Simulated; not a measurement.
# HfS3: the cost of one run

Method: DFT PBE, scalar-relativistic, plane waves, PAW.

### 1 The system as given

Symmetry: Pm-3m, No. 221, cubic system. Conventional cell: a = 4.364 Å, b = 4.364 Å, c = 4.364 Å, α = 90.00°, β = 90.00°, γ = 90.00°. Hf (site symmetry m-3m) is surrounded by 12 S at 3.09 Å. Around S (site symmetry 4/mmm) lie 4 Hf at 3.09 Å and 8 S at 3.09 Å.

As a file:

```
Hf S
1.0
     4.36380    0.00000    0.00000
     0.00000    4.36380    0.00000
     0.00000    0.00000    4.36380
Hf S
1 3
Direct
  0.00000 0.00000 0.00000
  0.00000 0.50000 0.50000
  0.50000 0.00000 0.50000
  0.50000 0.50000 0.00000
```

This is candidate A: Cu3Au (L1_2) type (Pm-3m, No. 221).

(A quick probe on a coarse mesh, which set the mesh and smearing, is not shown.)

### 3 A loose first relaxation (candidate A)

input.yaml reads:

```yaml
crystal:
  lattice:
    - [4.3638034298, 0.0, 0.0]
    - [0.0, 4.3638034298, 0.0]
    - [0.0, 0.0, 4.3638034298]
  atoms:
    - { symbol: Hf, position: [0.0, 0.0, 0.0] }
    - { symbol: S, position: [0.0, 0.5, 0.5] }
    - { symbol: S, position: [0.5, 0.0, 0.5] }
    - { symbol: S, position: [0.5, 0.5, 0.0] }
basis:
  ecutwfc: 420
kpoints:
  mp_grid: { grid: [4, 4, 4] }
hamiltonian:
  xc: pbe
scf:
  occupations: { method: gaussian, width: 0.1 }
  lower_state_search: "off"
output:
  forces: true
  stress: true
  eigenvalues: true
relax:
  adjacent_minimum: "off"
  f_tol: 0.04
  max_steps: 70
  cell: { stress_tol: 0.4 }
```

On the command line:

```bash
> dft run input.yaml --threads 1 --pin off --max-ram 2560MiB --backend cpu --events-out ev --progress --plain --runs-dir out
```

**Question.** How long does this run take on 1 thread of Intel Xeon 6975P-C (Granite Rapids), shared host, and how much memory does it need?

About 4.3 s, with a peak of 0.37 GiB.
